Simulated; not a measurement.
# Ba: a surface, (111), 3 layers, part 2 of 3

What do the surfaces of Ba (111), 3 layers cost, and how tightly do they hold an electron? The runs shown use PAW. Its runs: bulk cell relaxed (PAW); bulk in the slab's orientation (PAW); the reference run (PAW); atoms relaxed (PAW); no images along the normal (PAW); core holes in 3d of Ba (PAW).

DFT PBE; a cell built from a prototype (bcc type), not taken from measurement.

**7. More of the same log: atoms relaxed, PAW files**

The log, continued:

```text
preconditioner: auto → LDOS  [metal: Δε(μ)=0.043 eV  Ē_g=1.497 eV  σ=0.100 eV  W_gap=0.11  n_scr=64 (ndim 8)  ℏωp=2.9 eV  f_vac=0.679  D(μ)=8.21/eV (n_scr^D=38)  β→1.0]
SCF iter   2: F=—  HF=-17846.464621 eV  |F-HF|=—  |Δ(HF+E_count)|=   6.68e-3  Δρ=5.09e-4  dr2=2.61e-3  ethr=2.38e-4  p=-0.000 e·Å  D=-1.49e-6 V/Å  ΔV_dip=0.00 eV  dr2_dipole=4.33e-10  V_vac-E_F(+/−)=2.47/2.47 eV  ⟨swp⟩=3.1  Hψ=310  notcnv=0
SCF iter   3: F=—  HF=-17846.467507 eV  |F-HF|=—  |Δ(HF+E_count)|=   2.89e-3  Δρ=2.20e-4  dr2=1.17e-3  ethr=8.70e-6  p=-0.000 e·Å  D=-2.00e-7 V/Å  ΔV_dip=0.00 eV  dr2_dipole=1.04e-11  V_vac-E_F(+/−)=2.49/2.49 eV  ⟨swp⟩=2.0  Hψ=278  notcnv=0
SCF iter   4: F=—  HF=-17846.467363 eV  |F-HF|=—  |Δ(HF+E_count)|=   1.44e-4  Δρ=5.00e-5  dr2=8.92e-5  ethr=3.91e-6  p=0.000 e·Å  D=4.77e-8 V/Å  ΔV_dip=-0.00 eV  dr2_dipole=2.24e-11  V_vac-E_F(+/−)=2.49/2.49 eV  ⟨swp⟩=2.0  Hψ=242  notcnv=0
SCF iter   5: F=—  HF=-17846.467392 eV  |F-HF|=—  |Δ(HF+E_count)|=   2.89e-5  Δρ=2.21e-5  dr2=1.53e-5  ethr=2.97e-7  p=0.000 e·Å  D=1.76e-7 V/Å  ΔV_dip=-0.00 eV  dr2_dipole=8.97e-13  V_vac-E_F(+/−)=2.50/2.50 eV  ⟨swp⟩=2.0  Hψ=273  notcnv=0
SCF iter   6: F=-17846.467396 eV  HF=-17846.467396 eV  |F-HF|=3.41e-8  |Δ(HF+E_count)|=   3.90e-6  Δρ=6.73e-6  dr2=1.36e-6  ethr=1.83e-8  p=0.000 e·Å  D=1.33e-7 V/Å  ΔV_dip=-0.00 eV  dr2_dipole=3.69e-13  V_vac-E_F(+/−)=2.50/2.50 eV  ⟨swp⟩=12.1  Hψ=864  notcnv=0
SCF 4 converged in 6 iterations: F = -17846.467396 eV  dr2 = 1.36e-6
relax step   4: F+E_penalty+E_count = -17846.46739564 eV  Δ(F+E_penalty+E_count) = -3.107e-2 eV  max|allowed force component| = 3.532e-2 eV/Å  Δτ_max = 0.1950 Å  (6 SCF iters, dr2 threshold 5.49e-6 eV, accepted)
SCF iter   1: F=—  HF=-17846.470585 eV  |F-HF|=—  |Δ(HF+E_count)|=         —  Δρ=6.40e-4  dr2=1.21e-2  ethr=3.90e-4  p=0.000 e·Å  D=1.33e-7 V/Å  ΔV_dip=-0.00 eV  dr2_dipole=9.39e-11  V_vac-E_F(+/−)=2.51/2.51 eV  ⟨swp⟩=5.0  Hψ=627  notcnv=0
efield: sawtooth ramp at fractional position 0.9500 (handed on by an earlier solve), width 0.1000; the density the first Hamiltonian is built on has a dipole p = 0.000 e·Å; the dipole correction subtracts the counter field D = 1.33e-7 V/Å, which shifts the + side's vacuum level by -0.00 eV against the − side's; the planar-averaged density in the ramp window peaks in size at 1.2e-7 e/Å³
preconditioner: auto → LDOS  [metal: Δε(μ)=0.076 eV  Ē_g=1.493 eV  σ=0.100 eV  W_gap=0.19  n_scr=64 (ndim 8)  ℏωp=2.9 eV  f_vac=0.678  D(μ)=8.32/eV (n_scr^D=38)  β→1.0]
SCF iter   2: F=—  HF=-17846.469471 eV  |F-HF|=—  |Δ(HF+E_count)|=   1.11e-3  Δρ=2.24e-4  dr2=5.92e-4  ethr=4.03e-5  p=0.000 e·Å  D=2.36e-7 V/Å  ΔV_dip=-0.00 eV  dr2_dipole=4.72e-11  V_vac-E_F(+/−)=2.49/2.49 eV  ⟨swp⟩=2.9  Hψ=311  notcnv=0
SCF iter   3: F=—  HF=-17846.470098 eV  |F-HF|=—  |Δ(HF+E_count)|=   6.28e-4  Δρ=9.53e-5  dr2=2.22e-4  ethr=1.97e-6  p=0.000 e·Å  D=2.67e-7 V/Å  ΔV_dip=-0.00 eV  dr2_dipole=4.43e-13  V_vac-E_F(+/−)=2.50/2.50 eV  ⟨swp⟩=2.0  Hψ=275  notcnv=0
SCF iter   4: F=—  HF=-17846.470083 eV  |F-HF|=—  |Δ(HF+E_count)|=   1.50e-5  Δρ=2.32e-5  dr2=2.20e-5  ethr=7.41e-7  p=0.000 e·Å  D=1.16e-7 V/Å  ΔV_dip=-0.00 eV  dr2_dipole=1.57e-12  V_vac-E_F(+/−)=2.50/2.50 eV  ⟨swp⟩=2.0  Hψ=242  notcnv=0
SCF iter   5: F=—  HF=-17846.470149 eV  |F-HF|=—  |Δ(HF+E_count)|=   6.54e-5  Δρ=1.17e-5  dr2=4.10e-6  ethr=7.34e-8  p=0.000 e·Å  D=2.86e-8 V/Å  ΔV_dip=-0.00 eV  dr2_dipole=7.30e-13  V_vac-E_F(+/−)=2.50/2.50 eV  ⟨swp⟩=2.3  Hψ=271  notcnv=0
SCF iter   6: F=—  HF=-17846.470150 eV  |F-HF|=—  |Δ(HF+E_count)|=   8.89e-7  Δρ=3.14e-6  dr2=3.22e-7  ethr=1.37e-8  p=0.000 e·Å  D=2.53e-8 V/Å  ΔV_dip=-0.00 eV  dr2_dipole=4.73e-14  V_vac-E_F(+/−)=2.50/2.50 eV  ⟨swp⟩=3.1  Hψ=311  notcnv=0
SCF iter   7: F=-17846.470150 eV  HF=-17846.470150 eV  |F-HF|=6.73e-10  |Δ(HF+E_count)|=   1.76e-7  Δρ=1.09e-6  dr2=5.12e-8  ethr=3.35e-10  p=0.000 e·Å  D=3.34e-8 V/Å  ΔV_dip=-0.00 eV  dr2_dipole=9.85e-17  V_vac-E_F(+/−)=2.50/2.50 eV  ⟨swp⟩=9.7  Hψ=761  notcnv=0
SCF 5 converged in 7 iterations: F = -17846.470150 eV  dr2 = 5.12e-8
relax step   5: F+E_penalty+E_count = -17846.47014974 eV  Δ(F+E_penalty+E_count) = -2.754e-3 eV  max|allowed force component| = 1.746e-4 eV/Å  Δτ_max = 0.0790 Å  (7 SCF iters, dr2 threshold 1.01e-7 eV, accepted)
iter 1 solved again at ethr=1.71e-10 eV; its pass at ethr=3.10e-3 eV (dr2=5.12e-8 eV) is discarded
SCF iter   1: F=—  HF=-17846.470152 eV  |F-HF|=—  |Δ(HF+E_count)|=         —  Δρ=1.09e-6  dr2=5.12e-8  ethr=1.71e-10  p=0.000 e·Å  D=3.34e-8 V/Å  ΔV_dip=-0.00 eV  dr2_dipole=3.69e-18  V_vac-E_F(+/−)=2.50/2.50 eV  ⟨swp⟩=1.0  Hψ=490  notcnv=0
efield: sawtooth ramp at fractional position 0.9500 (handed on by an earlier solve), width 0.1000; the density the first Hamiltonian is built on has a dipole p = 0.000 e·Å; the dipole correction subtracts the counter field D = 3.34e-8 V/Å, which shifts the + side's vacuum level by -0.00 eV against the − side's; the planar-averaged density in the ramp window peaks in size at 1.0e-7 e/Å³
preconditioner: auto → LDOS  [metal: Δε(μ)=0.058 eV  Ē_g=1.479 eV  σ=0.100 eV  W_gap=0.14  n_scr=64 (ndim 8)  ℏωp=2.9 eV  f_vac=0.675  D(μ)=8.41/eV (n_scr^D=38)  β→1.0]
SCF iter   2: F=-17846.470150 eV  HF=-17846.470150 eV  |F-HF|=1.72e-9  |Δ(HF+E_count)|=   2.36e-6  Δρ=6.32e-7  dr2=1.91e-8  ethr=1.71e-10  p=0.000 e·Å  D=1.53e-8 V/Å  ΔV_dip=-0.00 eV  dr2_dipole=2.61e-15  V_vac-E_F(+/−)=2.50/2.50 eV  ⟨swp⟩=4.1  Hψ=460  notcnv=0
SCF 6 converged in 2 iterations: F = -17846.470150 eV  dr2 = 1.91e-8
relax step   6: F+E_penalty+E_count = -17846.47014975 eV  Δ(F+E_penalty+E_count) = -1.271e-8 eV  max|allowed force component| = 2.055e-4 eV/Å  Δτ_max = 0.0000 Å  (2 SCF iters, accepted)
SCF converged after 2 iterations
Free energy (F): -17846.470150 eV
Harris-Foulkes:  -17846.470150 eV  (|F-HF|=1.72e-9)
Internal energy: -17846.200364 eV  (E = F + TS)
E sigma→0 (E₀):  -17846.335257 eV
Entropy (-TS):   -0.269786 eV (-89.929 meV/atom)
Fermi energy:    -0.827441 eV
Dipole field:    D = -0.000000 V/Å  (p = -0.000000 e·Å, saw-weighted, corrected)
Work function:   Φ+ = 2.5024 eV   Φ− = 2.5024 eV
Levels:          The Fermi level and band energies are counted from a zero that moves with the ramp; work functions are not
--- Per-component energies (eV) ---
  E_band       = -465.107688
  E_kinetic    = 498.401858
  E_local      = -6387.887699  (includes V_loc(G=0)·N_el)
  E_nonlocal   = 171.645229
  E_hartree    = 2879.063236
  E_xc         = -497.487444
  E_vxc        = -398.007364  (∫ρ·V_xc dr)
  E_paw        = -15677.583236  (= ΣΔE_a)
  E_vpaw       = -107.383408  (= ΣTr[D̂ρ^β])
  E_aug_tail   = -0.000005  (compensation charges beyond the density's cutoff)
  E_efield     = 0.000000  (sawtooth field / dipole correction)
  E_vefield    = 0.000000  (∫n·V_field dr)
  E_ewald      = 1167.647697
  E_smearing   = -0.269786  (= −TS)
  E_closure    = 0.000000  (closes the sum)
  Σ components = -17846.470150   (vs F -17846.470150, Δ=0.00e0)
--- Forces (eV/Å), atoms counted from 1 ---
  atom   1  Ba     0.00000000     0.00000000    -0.00020518
  atom   2  Ba     0.00000000    -0.00000000    -0.00000028
  atom   3  Ba     0.00000000    -0.00000000     0.00020546
  max |Σ_I F_I| component: 3.33e-9 eV/Å
--- Stress (GPa, compression-positive) ---
        0.133291      -0.000000      -0.000000
        0.000000       0.133291       0.000000
       -0.000000       0.000000       0.000060
  P = ⅓ Tr σ = 0.0889 GPa (0.889 kbar)
--- Band table (eV; the first three rows and the last of 7) ---
  k-point 0: bands = ["-30.1918", "-30.1675", "-30.0385", "-15.4422", "-15.4253", "-15.4005", "-15.4005", "-15.3722", "-15.3722", "-15.3433", "-15.0295", "-15.0295", "-2.8960", "-0.8296", "-0.7336", "-0.7336", "-0.2487", "-0.2487", "-0.1116", "0.2786", "0.2786", "0.3346", "0.9667"]
  k-point 1: bands = ["-30.1895", "-30.1686", "-30.0398", "-15.4594", "-15.4533", "-15.4425", "-15.4056", "-15.3536", "-15.3153", "-15.2936", "-15.0591", "-15.0326", "-2.7304", "-0.9161", "-0.7713", "-0.7047", "-0.4209", "-0.1463", "-0.1019", "0.1878", "0.2253", "0.3676", "0.7642"]
  k-point 2: bands = ["-30.1841", "-30.1716", "-30.0425", "-15.4988", "-15.4825", "-15.4451", "-15.3780", "-15.3570", "-15.2603", "-15.2423", "-15.1107", "-15.0401", "-2.2718", "-1.1341", "-0.9784", "-0.6724", "-0.5634", "-0.3003", "-0.0680", "0.1024", "0.1833", "0.5176", "0.6365"]
  k-point 6: bands = ["-30.1768", "-30.1768", "-30.0446", "-15.4937", "-15.4937", "-15.3908", "-15.3854", "-15.3573", "-15.3573", "-15.1973", "-15.0693", "-15.0693", "-1.4696", "-1.4696", "-1.4154", "-0.6680", "-0.6680", "-0.1346", "-0.1110", "0.0873", "0.0873", "0.2171", "0.8550"]
--- Relaxed structure (6 steps of the walk, 6 accepted, 0 SCFs on fresh bases) ---
  F+E_penalty+E_count = -17846.47014975 eV   max|allowed force component| = 2.055e-4 eV/Å
  atoms:
    - { symbol: Ba, position: [0.16666666666666666, 0.3333333333333333, 0.4605921617153723] }
    - { symbol: Ba, position: [0.5, 1.0, 0.4999998720798668] }
    - { symbol: Ba, position: [0.8333333333333335, 0.6666666666666666, 0.5394079660047608] }
```

Wall time 78 s (1 thread of Intel Xeon Platinum 8488C (Sapphire Rapids), shared host); peak memory 0.84 GiB.

Relaxation path:

```
step  energy from step 1 (eV/cell)  largest force component (eV/Å)
   1                        0.0000                          0.2389
   2                       -0.0355                          0.2088
   3                       -0.1008                          0.1244
   4                       -0.1319                          0.0353
   5                       -0.1346                          0.0002
   6                       -0.1346                          0.0002
```

Step 1 is the start. Step 6 solves the same geometry again.

The largest move, 0.55 Å, is shared by several atoms, Ba1 among them.

In short: no gap; work function 2.50 eV.

**8. No images along the normal, PAW**

Contents of input.yaml:

```yaml
crystal:
  lattice:
    - [7.1064158584, 0.0, 0.0]
    - [-3.5532079292, 6.1543366632, 0.0]
    - [0.0, 0.0, 22.9012]
  atoms:
    - { symbol: Ba, position: [0.1666666667, 0.3333333333, 0.4605921617] }
    - { symbol: Ba, position: [0.5, 1.0, 0.4999998721] }
    - { symbol: Ba, position: [0.8333333333, 0.6666666667, 0.539407966] }
  periodic: [true, true, false]
kpoints:
  mp_grid: { grid: [6, 6, 1] }
scf:
  occupations: { method: fermi_dirac, width: 0.1 }
hamiltonian:
  xc: pbe
  pseudopotentials: { kind: paw }
output:
  forces: true
  stress: true
  eigenvalues: true
```

Launch:

```bash
$ dft run input.yaml --threads 1 --pin off --max-ram 3584MiB --backend cpu --events-out ev --progress --plain --runs-dir out
```

Standard output (excerpt; [...] marks lines left out):

```text
Warning: crystal.periodic: the lattice vector that does not repeat stood 0.000° off the slab's normal, 22.901 Å along it as the deck builds it. The run solves the slab on a vector along the normal, 27.410 Å long, with every atom where it was (on the deck's vector they left 21.10 Å outside [...]
Warning: the atoms were moved onto the symmetric positions of the space group found under crystal.symmetry.tolerance 1.0e-5 (fractional; no operation is sought that the atoms, as they stand in a round, miss by more than twice it, and no atom is moved by as much as it), and the run uses [...]
[... 2 set-up lines as earlier in the session ...]
[...]
SCF converged after 8 iterations
Free energy (F): -17846.470149 eV
[...]
E sigma→0 (E₀):  -17846.335256 eV
Entropy (-TS):   -0.269785 eV (-89.928 meV/atom)
Fermi energy:    -2.502428 eV
[...]
--- Forces (eV/Å), atoms counted from 1 ---
  atom   1  Ba     0.00000000     0.00000000    -0.00021743
  atom   2  Ba     0.00000000    -0.00000000     0.00000000
  atom   3  Ba     0.00000000    -0.00000000     0.00021743
[...]
--- 2D stress c σ (N/m, compression-positive) ---
        0.305248      -0.000000       0.000000
       -0.000000       0.305248       0.000000
        0.000000       0.000000       0.000000
  P = ½ c Tr σ = 0.3052 N/m
--- Band table (eV; the first three rows and the last of 7) ---
[... band rows left out ...]
[...]
  ° read free of the cell's end (the report's vacuum.weakly_bound_levels)
```

It took 18 s on 1 thread of Intel Xeon Platinum 8488C (Sapphire Rapids), shared host; peak memory 1 GiB.

Read from it: no gap.

(Continued in part 3 of 3.)
